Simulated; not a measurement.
# Pt: a surface, (110), 1 layers, part 2 of 2

What do the surfaces of Pt (110), 1 layers cost, and how tightly do they hold an electron? The runs shown use PAW and LAPW. Its runs: bulk cell relaxed (PAW); bulk in the slab's orientation (LAPW and PAW); the reference run (LAPW and PAW); no images along the normal (LAPW and PAW); no relativity (LAPW).

DFT PBE; a cell built from a prototype (fcc type), not taken from measurement. Earlier steps stand in the parts before.

## (6) Slab as cut, LAPW

input.yaml reads:

```yaml
crystal:
  lattice:
    - [2.8085470218, 0.0, 0.0]
    - [0.0, 3.9718852888, 0.0]
    - [0.0, 0.0, 16.0]
  atoms:
    - { symbol: Pt, position: [0.0, 0.0, 0.5] }
kpoints:
  mp_grid: { grid: [14, 10, 1] }
scf:
  occupations: { method: fermi_dirac, width: 0.1 }
hamiltonian:
  xc: pbe
  pseudopotentials: { kind: all_electron, lapw: { basis_error: 0.001 } }
output:
  forces: true
  stress: true
  eigenvalues: true
  populations: true
  dos: { projected: true, de: 0.2, e_range: [-14, 8] }
efield:
  axis: 3
  amplitude: 0
  dipole_correction: true
```

On the command line:

```
$ dft run input.yaml --threads 1 --pin off --max-ram 3584MiB --backend cpu --events-out ev --progress --plain --runs-dir out
```

Log:

```text
Pt: projections on atomic orbitals take those of the free atom 1s2 2s2 2p6 3s2 3p6 3d10 4s2 4p6 4d10 4f14 5s2 5p6 5d9 6s1, of charge +0.00 (hamiltonian.pseudopotentials.projection_atoms)
LAPW: plane waves up to 8.298 Å⁻¹, error target 1.0e-3 eV per atom; small_component_spin mean_spin; Pt in spheres of 1.404 Å, 42 of its electrons in bands, Dirac shells []
Engine: dft
Pseudopotentials: kind: all_electron
Pseudopotential: Pt, LAPW, valence charge 42, Koelling and Harmon's equation, gaussian nucleus
Functional definition: PBE
  parameter kappa = 0.804
  parameter beta = 0.06672455060314922
  exchange = pbe_x(kappa = kappa, mu = beta*pi^2/3)
  correlation = pbe_c(beta = beta)
Crystal: 1 atoms, lattice volume = 178.484 Å³
Basis set: ecut = 262.32513902201936 eV, 1731 PW (Γ), exchange–correlation at level 2
Bands: 26, of which v1, the nominal top of the filled ones, is band 21 counted from 1 (20 counted from 0)
Symmetry: 4 space group operations
k-points: 48 of 140
Non-local potential: Pt, projectors of the file, none
Initial density: superposition of atomic densities (neutral atoms: chi_scale 0, normalization atom)
Initial wavefunctions: plane waves of lowest kinetic energy (no species holds an atomic orbital)
Functional: x = pbe(κ = 0.804, μ = 0.2195149727645171), c = pbe(β = 0.06672455060314922)
iter 1 solved again at ethr=4.21e-4 eV; its pass at ethr=1.00e-1 eV (dr2=1.77e-1 eV) is discarded
SCF iter   1: F=—  HF=-500954.310189 eV  |F-HF|=—  |Δ(HF+E_count)|=         —  Δρ=8.43e-3  dr2=1.77e-1  ethr=4.21e-4  p=-0.000 e·Å  D=-3.53e-15 V/Å  ΔV_dip=0.00 eV  dr2_dipole=1.63e-31  V_vac-E_F(+/−)=5.57/5.57 eV  ⟨swp⟩=2.9  Hψ=7650  notcnv=0
efield: sawtooth ramp at fractional position 0.9500 (placed from the atoms, in the widest stretch of the axis that holds none; the zero of the levels goes with the place), width 0.1000; the density the first Hamiltonian is built on has a dipole p = 0.000 e·Å; the dipole correction subtracts the counter field D = 4.03e-14 V/Å, which shifts the + side's vacuum level by -0.00 eV against the − side's; the planar-averaged density in the ramp window peaks in size at 1.2e-7 e/Å³
preconditioner: auto → LDOS  [metal: Δε(μ)=0.054 eV  Ē_g=6.625 eV  σ=0.100 eV  W_gap=0.13  n_scr=24 (ndim 8)  ℏωp=8.8 eV  f_vac=0.790  D(μ)=2.81/eV (n_scr^D=14)  β→1.0]
SCF iter   2: F=—  HF=-500954.189089 eV  |F-HF|=—  |Δ(HF+E_count)|=   1.21e-1  Δρ=8.06e-3  dr2=1.29e-1  ethr=4.21e-4  p=0.000 e·Å  D=6.55e-14 V/Å  ΔV_dip=-0.00 eV  dr2_dipole=5.07e-27  V_vac-E_F(+/−)=6.37/6.37 eV  ⟨swp⟩=3.0  Hψ=4101  notcnv=0
SCF iter   3: F=—  HF=-500954.127507 eV  |F-HF|=—  |Δ(HF+E_count)|=   6.16e-2  Δρ=3.02e-3  dr2=2.08e-2  ethr=3.07e-4  p=0.000 e·Å  D=1.76e-15 V/Å  ΔV_dip=-0.00 eV  dr2_dipole=1.84e-26  V_vac-E_F(+/−)=6.08/6.08 eV  ⟨swp⟩=2.5  Hψ=3819  notcnv=0
SCF iter   4: F=—  HF=-500954.125287 eV  |F-HF|=—  |Δ(HF+E_count)|=         —  Δρ=1.38e-3  dr2=4.56e-3  ethr=4.95e-5  p=0.000 e·Å  D=4.85e-13 V/Å  ΔV_dip=-0.00 eV  dr2_dipole=1.81e-24  V_vac-E_F(+/−)=6.18/6.18 eV  ⟨swp⟩=2.5  Hψ=3612  notcnv=0
the basis was enlarged: its passes take 294.3 KiB over the memory plan, 1 of 1 planned eigensolver slots
iter 5 solved again at ethr=6.15e-7 eV; its pass at ethr=1.08e-5 eV (dr2=2.58e-4 eV) is discarded
SCF iter   5: F=—  HF=-500954.123490 eV  |F-HF|=—  |Δ(HF+E_count)|=   1.80e-3  Δρ=3.16e-4  dr2=2.57e-4  ethr=6.15e-7  p=-0.000 e·Å  D=-2.89e-12 V/Å  ΔV_dip=0.00 eV  dr2_dipole=7.57e-23  V_vac-E_F(+/−)=6.23/6.23 eV  ⟨swp⟩=2.0  Hψ=6169  notcnv=0
SCF iter   6: F=—  HF=-500954.123624 eV  |F-HF|=—  |Δ(HF+E_count)|=   1.34e-4  Δρ=8.65e-5  dr2=1.58e-5  ethr=6.11e-7  p=0.000 e·Å  D=4.10e-11 V/Å  ΔV_dip=-0.00 eV  dr2_dipole=1.45e-20  V_vac-E_F(+/−)=6.25/6.25 eV  ⟨swp⟩=3.0  Hψ=3731  notcnv=0
SCF iter   7: F=—  HF=-500954.123634 eV  |F-HF|=—  |Δ(HF+E_count)|=   1.02e-5  Δρ=2.55e-5  dr2=1.15e-6  ethr=3.77e-8  p=-0.000 e·Å  D=-4.20e-10 V/Å  ΔV_dip=0.00 eV  dr2_dipole=1.55e-18  V_vac-E_F(+/−)=6.25/6.25 eV  ⟨swp⟩=3.0  Hψ=3762  notcnv=0
SCF iter   8: F=—  HF=-500954.123635 eV  |F-HF|=—  |Δ(HF+E_count)|=   1.41e-6  Δρ=1.24e-5  dr2=2.32e-7  ethr=2.74e-9  p=0.000 e·Å  D=3.81e-9 V/Å  ΔV_dip=-0.00 eV  dr2_dipole=1.28e-16  V_vac-E_F(+/−)=6.25/6.25 eV  ⟨swp⟩=3.0  Hψ=3822  notcnv=0
SCF iter   9: F=-500954.123636 eV  HF=-500954.123636 eV  |F-HF|=7.96e-8  |Δ(HF+E_count)|=   3.97e-7  Δρ=4.34e-6  dr2=3.03e-8  ethr=5.52e-10  p=0.000 e·Å  D=1.99e-9 V/Å  ΔV_dip=-0.00 eV  dr2_dipole=7.20e-18  V_vac-E_F(+/−)=6.25/6.25 eV  ⟨swp⟩=3.0  Hψ=3747  notcnv=0
SCF 1 converged in 9 iterations: F = -500954.123636 eV  dr2 = 3.03e-8
SCF converged after 9 iterations
Free energy (F): -500954.123636 eV
Harris-Foulkes:  -500954.123636 eV  (|F-HF|=7.96e-8)
Internal energy: -500953.991539 eV  (E = F + TS)
E sigma→0 (E₀):  -500954.057588 eV
Entropy (-TS):   -0.132096 eV (-132.096 meV/atom)
Fermi energy:    -3.327873 eV
Dipole field:    D = 0.000000 V/Å  (p = 0.000000 e·Å, saw-weighted, corrected)
Work function:   Φ+ = 6.2547 eV   Φ− = 6.2547 eV
Levels:          The Fermi level and band energies are counted from a zero that moves with the ramp; work functions are not
--- Per-component energies (eV) ---
  E_band       = -4573.419488
  E_kinetic    = 568876.011037
  E_xc         = -9689.527666
  E_efield     = 0.000000  (sawtooth field / dipole correction)
  E_electrostatic = -1060140.474911  (all electrons and nuclei)
  E_smearing   = -0.132096  (= −TS)
  E_closure    = 0.000000  (closes the sum)
  E_atoms      = -500951.217831  (free atoms, spherical and without spin; not in F)
  Σ components = -500954.123636   (vs F -500954.123636, Δ=0.00e0)
  Basis errors (estimates in eV, not in F): energy 5.3e-4 per atom: plane waves 4.9e-4 (3.0e-4 summed), levels above the bands 1.6e-33, relativity 1.1e-7, radial functions 3.4e-5, core shells 6.9e-8; eigenvalues (radial functions only) 1.8e-6; not estimated: angular momenta, meshes, grids; target (lapw.basis_error) 1.0e-3; muffin-tin radii Pt 1.404 Å
--- Forces (eV/Å), atoms counted from 1 ---
  atom   1  Pt     0.00000000     0.00000000     0.00000000
  max |Σ_I F_I| component: 3.45e-9 eV/Å
--- Stress (GPa, compression-positive) ---
       -5.344840       0.000000       0.000000
        0.000000      -1.811661       0.000000
        0.000000       0.000000       0.000263
  P = ⅓ Tr σ = -2.3854 GPa (-23.854 kbar)
--- Band table (eV; the first three rows and the last of 48) ---
  k-point 0: bands = ["-304.8356", "-304.7793", "-304.7766", "-304.5887", "-304.5762", "-99.8972", "-68.5701", "-68.5444", "-68.5373", "-68.4484", "-68.4397", "-68.2745", "-68.2739", "-54.3697", "-54.0158", "-53.8988", "-7.2252", "-4.9538", "-4.0616", "-3.9006", "-3.1386", "-3.1102", "0.0707", "2.6542", "3.5335", "3.8063"]
  k-point 1: bands = ["-304.8356", "-304.7793", "-304.7766", "-304.5887", "-304.5762", "-99.8972", "-68.5701", "-68.5444", "-68.5373", "-68.4484", "-68.4397", "-68.2745", "-68.2739", "-54.3697", "-54.0160", "-53.8988", "-7.2046", "-4.8546", "-4.0533", "-3.9348", "-3.1463", "-3.1095", "0.1817", "2.7404", "3.6268", "3.8398"]
  k-point 2: bands = ["-304.8356", "-304.7793", "-304.7766", "-304.5887", "-304.5762", "-99.8972", "-68.5701", "-68.5444", "-68.5373", "-68.4484", "-68.4397", "-68.2745", "-68.2739", "-54.3697", "-54.0166", "-53.8988", "-7.1539", "-4.5546", "-4.0312", "-4.0197", "-3.1662", "-3.1075", "0.4926", "2.5317", "3.0794", "3.8993"]
  k-point 47: bands = ["-304.8356", "-304.7793", "-304.7766", "-304.5887", "-304.5762", "-99.8877", "-68.5725", "-68.5435", "-68.5364", "-68.4486", "-68.4398", "-68.2745", "-68.2739", "-54.5839", "-53.9985", "-53.8792", "-5.4555", "-5.1867", "-3.7371", "-3.5248", "-2.9996", "1.4425", "2.5364", "3.6924", "6.2159", "7.3353"]
--- Löwdin populations: 1 site ---
  site symbol       q [e]
     0     Pt     77.9702
  spilling = 0.000382 (of n_electrons = 78.000000)
```

It took 46 s on 1 thread of Intel Xeon Platinum 8488C (Sapphire Rapids), shared host; peak memory 0.84 GiB.

In short: no gap; work function 6.25 eV.

States per cell in windows of 1 eV (zero at the Fermi level; grid of 0.20 eV, so sharp peaks spill over the borders):

```tsv
from	to	total	Pt 5d	Pt 6s
-4	-3	0.55	0.35	0.19
-3	-2	0.35	0.24	0.11
-2	-1	2.55	2.35	0.20
-1	0	6.28	5.79	0.48
0	1	1.62	1.18	0.42
1	2	0.22	0.02	0.18
2	3	0.20	0.01	0.12
3	4	0.49	0.01	0.06
4	5	0.69	0.01	0.02
```

## (7) Slab as cut, PAW

Changes to input.yaml since step 6:

```diff
@@ -13,3 +13,3 @@
   xc: pbe
-  pseudopotentials: { kind: all_electron, lapw: { basis_error: 0.001 } }
+  pseudopotentials: { kind: paw }
 output:
@@ -19,3 +19,2 @@
   populations: true
-  dos: { projected: true, de: 0.2, e_range: [-14, 8] }
 efield:
```

On the command line:

```
$ dft run input.yaml --threads 1 --pin off --max-ram 3584MiB --backend cpu --events-out ev --progress --plain --runs-dir out
```

Log, shortened:

```text
[...]
Pseudopotentials: kind: paw
Pseudopotential: Pt, paw, valence charge 18, recommended cutoff 420 eV (normal)
Functional definition: PBE
[...]
Crystal: 1 atoms, lattice volume = 178.484 Å³
Basis set: ecut = 420 eV, 3489 PW (Γ), exchange–correlation on 40×54×216 points (8 copies of the dense FFT grid, shifted against one another)
Bands: 13, of which v1, the nominal top of the filled ones, is band 9 counted from 1 (8 counted from 0)
Symmetry: 4 space group operations
k-points: 48 of 140
[...]
SCF iter   1: F=—  HF=-12519.814208 eV  |F-HF|=—  |Δ(HF+E_count)|=         —  Δρ=3.16e-3  dr2=6.11e-3  ethr=1.77e-3  p=0.000 e·Å  D=7.26e-14 V/Å  ΔV_dip=-0.00 eV  dr2_dipole=5.68e-11  V_vac-E_F(+/−)=6.15/6.15 eV  ⟨swp⟩=5.0  Hψ=3332  notcnv=0
[...]
E sigma→0 (E₀):  -12519.747360 eV
Entropy (-TS):   -0.133799 eV (-133.799 meV/atom)
Fermi energy:    -3.793979 eV
Dipole field:    D = 0.000000 V/Å  (p = 0.000000 e·Å, saw-weighted, corrected)
Work function:   Φ+ = 6.2573 eV   Φ− = 6.2573 eV
Levels:          The Fermi level and band energies are counted from a zero that moves with the ramp; work functions are not
[...]
--- Forces (eV/Å), atoms counted from 1 ---
  atom   1  Pt     0.00000000     0.00000000     0.00000018
[...]
--- Stress (GPa, compression-positive) ---
       -5.321011       0.000000       0.000000
        0.000000      -1.814032       0.000000
        0.000000       0.000000       0.000015
  P = ⅓ Tr σ = -2.3783 GPa (-23.783 kbar)
--- Band table (eV; the first three rows and the last of 48) ---
  k-point 0: bands = ["-100.3645", "-54.8568", "-54.4769", "-54.3560", "-7.6909", "-5.4195", "-4.5218", "-4.3586", "-3.6074", "-3.5777", "-0.3927", "2.1899", "3.0677"]
[...]
--- Löwdin populations: 1 site ---
  site symbol       q [e]
     0     Pt     17.9694
  spilling = 0.001701 (of n_electrons = 18.000000)
```

Wall time 8.1 s (1 thread of Intel Xeon Platinum 8488C (Sapphire Rapids), shared host); peak memory 0.5 GiB.

In short: no gap; work function 6.26 eV.

## (8) No images along the normal, LAPW

input.yaml reads:

```yaml
crystal:
  lattice:
    - [2.8085470218, 0.0, 0.0]
    - [0.0, 3.9718852888, 0.0]
    - [0.0, 0.0, 16.0]
  atoms:
    - { symbol: Pt, position: [0.0, 0.0, 0.5] }
  periodic: [true, true, false]
kpoints:
  mp_grid: { grid: [14, 10, 1] }
scf:
  occupations: { method: fermi_dirac, width: 0.1 }
hamiltonian:
  xc: pbe
  pseudopotentials: { kind: all_electron, lapw: { basis_error: 0.001 } }
output:
  forces: true
  stress: true
  eigenvalues: true
```

On the command line:

```
$ dft run input.yaml --threads 1 --pin off --max-ram 3584MiB --backend cpu --events-out ev --progress --plain --runs-dir out
```

Log, shortened:

```text
Warning: crystal.periodic: the lattice vector that does not repeat stood 0.000° off the slab's normal, 16.000 Å along it as the deck builds it. The run solves the slab on a vector along the normal, 23.800 Å long, with every atom where it was (on the deck's vector they left 16.00 Å outside [...]
LAPW: plane waves up to 8.298 Å⁻¹, error target 1.0e-3 eV per atom; small_component_spin mean_spin; Pt in spheres of 1.404 Å, 42 of its electrons in bands, Dirac shells []
[...]
Pseudopotentials: kind: all_electron
Pseudopotential: Pt, LAPW, valence charge 42, Koelling and Harmon's equation, gaussian nucleus
Functional definition: PBE
[...]
Crystal: 1 atoms, lattice volume = 265.494 Å³
Basis set: ecut = 262.32513902201936 eV, 2595 PW (Γ), exchange–correlation at level 2
Bands: 26, of which v1, the nominal top of the filled ones, is band 21 counted from 1 (20 counted from 0)
Symmetry: 8 space group operations
Space group: Pmmm (ITA 47), of the structure as read, at distance tolerance 6.4e-5 Å
k-points: 48 of 140
[...]
the basis was enlarged: its passes take 294.3 KiB over the memory plan, 1 of 1 planned eigensolver slots
[...]
SCF iter  10: F=-500954.123634 eV  HF=-500954.123634 eV  |F-HF|=1.63e-8  |Δ(HF+E_count)|=   1.30e-7  Δρ=6.28e-7  dr2=4.89e-9  ethr=8.02e-11  ⟨swp⟩=3.0  Hψ=3804  notcnv=0
[...]
SCF converged after 10 iterations
an eigenvalue changed by more than its tolerance at an iteration that met the thresholds in force, so the SCF went on 1 time: the last check found none over its tolerance
Free energy (F): -500954.123634 eV
[...]
E sigma→0 (E₀):  -500954.057589 eV
Entropy (-TS):   -0.132090 eV (-132.090 meV/atom)
Fermi energy:    -6.255158 eV
[...]
--- Forces (eV/Å), atoms counted from 1 ---
  atom   1  Pt    -0.00000000     0.00000000     0.00000000
[...]
--- 2D stress c σ (N/m, compression-positive) ---
       -8.551818       0.000000       0.000000
        0.000000      -2.898667       0.000000
        0.000000       0.000000       0.000000
  P = ½ c Tr σ = -5.7252 N/m
--- Band table (eV; the first three rows and the last of 48) ---
[... band rows left out ...]
[...]
  the weakly bound empty levels are not read free of the cell's end (augmented_plane_waves)
```

Wall time 43 s (1 thread of Intel Xeon Platinum 8488C (Sapphire Rapids), shared host); peak memory 0.92 GiB.

This run gives: no gap.

## (9) No images along the normal, PAW

Changes to input.yaml since step 8:

```diff
@@ -14,3 +14,3 @@
   xc: pbe
-  pseudopotentials: { kind: all_electron, lapw: { basis_error: 0.001 } }
+  pseudopotentials: { kind: paw }
 output:
```

On the command line:

```
$ dft run input.yaml --threads 1 --pin off --max-ram 3584MiB --backend cpu --events-out ev --progress --plain --runs-dir out
```

Log, shortened:

```text
Warning: crystal.periodic: the lattice vector that does not repeat stood 0.000° off the slab's normal, 16.000 Å along it as the deck builds it. The run solves the slab on a vector along the normal, 23.800 Å long, with every atom where it was (on the deck's vector they left 16.00 Å outside [...]
Pseudopotentials: kind: paw
Pseudopotential: Pt, paw, valence charge 18, recommended cutoff 420 eV (normal)
Functional definition: PBE
[...]
Crystal: 1 atoms, lattice volume = 265.494 Å³
Basis set: ecut = 420 eV, 5187 PW (Γ), exchange–correlation on 40×54×320 points (8 copies of the dense FFT grid, shifted against one another)
Bands: 13, of which v1, the nominal top of the filled ones, is band 9 counted from 1 (8 counted from 0)
Symmetry: 8 space group operations
Space group: Pmmm (ITA 47), of the structure as read, at distance tolerance 6.4e-5 Å
k-points: 48 of 140
[...]
SCF iter   1: F=—  HF=-12519.812934 eV  |F-HF|=—  |Δ(HF+E_count)|=         —  Δρ=2.58e-3  dr2=6.03e-3  ethr=1.77e-3  ⟨swp⟩=7.5  Hψ=4388  notcnv=0
[...]
SCF iter   7: F=-12519.814260 eV  HF=-12519.814260 eV  |F-HF|=1.45e-8  |Δ(HF+E_count)|=   3.09e-7  Δρ=3.87e-6  dr2=3.49e-8  ethr=5.56e-10  ⟨swp⟩=12.0  Hψ=3789  notcnv=0
[...]
SCF converged after 7 iterations
Free energy (F): -12519.814260 eV
[...]
E sigma→0 (E₀):  -12519.747357 eV
Entropy (-TS):   -0.133805 eV (-133.805 meV/atom)
Fermi energy:    -6.257388 eV
[...]
--- Forces (eV/Å), atoms counted from 1 ---
  atom   1  Pt    -0.00000000     0.00000000     0.00000000
[...]
--- 2D stress c σ (N/m, compression-positive) ---
       -8.513611       0.000000       0.000000
        0.000000      -2.902397       0.000000
        0.000000       0.000000       0.000000
  P = ½ c Tr σ = -5.7080 N/m
--- Band table (eV; the first three rows and the last of 48) ---
  k-point 0: bands = ["-102.8279", "-57.3202", "-56.9402", "-56.8194", "-10.1544", "-7.8829", "-6.9852", "-6.8220", "-6.0708", "-6.0412", "-2.8563", "-0.1896", "0.2351"]
[...]
```

Run time: 6.9 s. Hardware: 1 thread of Intel Xeon Platinum 8488C (Sapphire Rapids), shared host; peak memory 0.54 GiB.

Read from it: no gap.

## (10) No relativity, LAPW

Changes to input.yaml since step 9:

```diff
@@ -7,3 +7,2 @@
     - { symbol: Pt, position: [0.0, 0.0, 0.5] }
-  periodic: [true, true, false]
 kpoints:
@@ -14,3 +13,6 @@
   xc: pbe
-  pseudopotentials: { kind: paw }
+  pseudopotentials:
+    kind: all_electron
+    lapw: { basis_error: 0.001 }
+    relativity: none
 output:
@@ -19 +21,5 @@
   eigenvalues: true
+efield:
+  axis: 3
+  amplitude: 0
+  dipole_correction: true
```

On the command line:

```
$ dft run input.yaml --threads 1 --pin off --max-ram 3584MiB --backend cpu --events-out ev --progress --plain --runs-dir out
```

Log, shortened:

```text
LAPW: plane waves up to 8.296 Å⁻¹, error target 1.0e-3 eV per atom; Pt in spheres of 1.404 Å, 42 of its electrons in bands, Dirac shells []
[...]
Pseudopotentials: kind: all_electron
Pseudopotential: Pt, LAPW, valence charge 42, Schrödinger's equation, point nucleus
Functional definition: PBE
[...]
Crystal: 1 atoms, lattice volume = 178.484 Å³
Basis set: ecut = 262.20646531722053 eV, 1731 PW (Γ), exchange–correlation at level 2
Bands: 26, of which v1, the nominal top of the filled ones, is band 21 counted from 1 (20 counted from 0)
Symmetry: 4 space group operations
k-points: 48 of 140
[...]
SCF iter   1: F=—  HF=-471707.114919 eV  |F-HF|=—  |Δ(HF+E_count)|=         —  Δρ=7.46e-3  dr2=2.74e-1  ethr=6.52e-4  p=-0.000 e·Å  D=-3.11e-15 V/Å  ΔV_dip=0.00 eV  dr2_dipole=8.69e-29  V_vac-E_F(+/−)=6.34/6.34 eV  ⟨swp⟩=2.6  Hψ=7609  notcnv=0
[...]
SCF converged after 8 iterations
Free energy (F): -471706.968127 eV
[...]
E sigma→0 (E₀):  -471706.929242 eV
Entropy (-TS):   -0.077770 eV (-77.770 meV/atom)
Fermi energy:    -2.260646 eV
Dipole field:    D = -0.000000 V/Å  (p = -0.000000 e·Å, saw-weighted, corrected)
Work function:   Φ+ = 5.1233 eV   Φ− = 5.1233 eV
Levels:          The Fermi level and band energies are counted from a zero that moves with the ramp; work functions are not
[...]
--- Forces (eV/Å), atoms counted from 1 ---
  atom   1  Pt     0.00000000     0.00000000    -0.00000001
[...]
--- Stress (GPa, compression-positive) ---
       -0.908850       0.000000       0.000000
        0.000000      -1.351668       0.000000
        0.000000       0.000000       0.000124
  P = ⅓ Tr σ = -0.7535 GPa (-7.535 kbar)
--- Band table (eV; the first three rows and the last of 48) ---
[... band rows left out ...]
[...]
```

It took 41 s on 1 thread of Intel Xeon Platinum 8488C (Sapphire Rapids), shared host; peak memory 0.83 GiB.

Read from it: no gap; work function 5.12 eV.

## (11) The series in one table

| run | surface energy (J/m²) | work function (eV; upper / lower face where they differ) | gap (eV) | largest force (eV/Å) | time |
| --- | --- | --- | --- | --- | --- |
| Slab as cut, LAPW | 2.321 | 6.25 | none | 0.000 | 46 s |
| Slab as cut, PAW | 2.322 | 6.26 | none | 0.000 | 8.1 s |
| No images along the normal, LAPW | 2.321 | – | none | 0.000 | 43 s |
| No images along the normal, PAW | 2.322 | – | none | 0.000 | 6.9 s |
| No relativity, LAPW | – | 5.12 | none | 0.000 | 41 s |

Surface energy: (F of the slab less that of as many bulk atoms) over twice the area, the bulk computed in the slab's orientation.

## (12) Results

This closing draws on all 2 parts.

```
                  quantity      value
surface energy (LAPW, cut)  2.32 J/m²
 work function (LAPW, cut)    6.25 eV
 surface energy (PAW, cut)  2.32 J/m²
  work function (PAW, cut)    6.26 eV
```

**Reading.** No relativity moves the work function by -1.13 eV (LAPW). Thickness wasn't converged, and no reconstruction was sought. Spin-orbit coupling is left out, though the cell holds Pt; in elements this heavy it can shift bands and gaps by tenths of an eV.
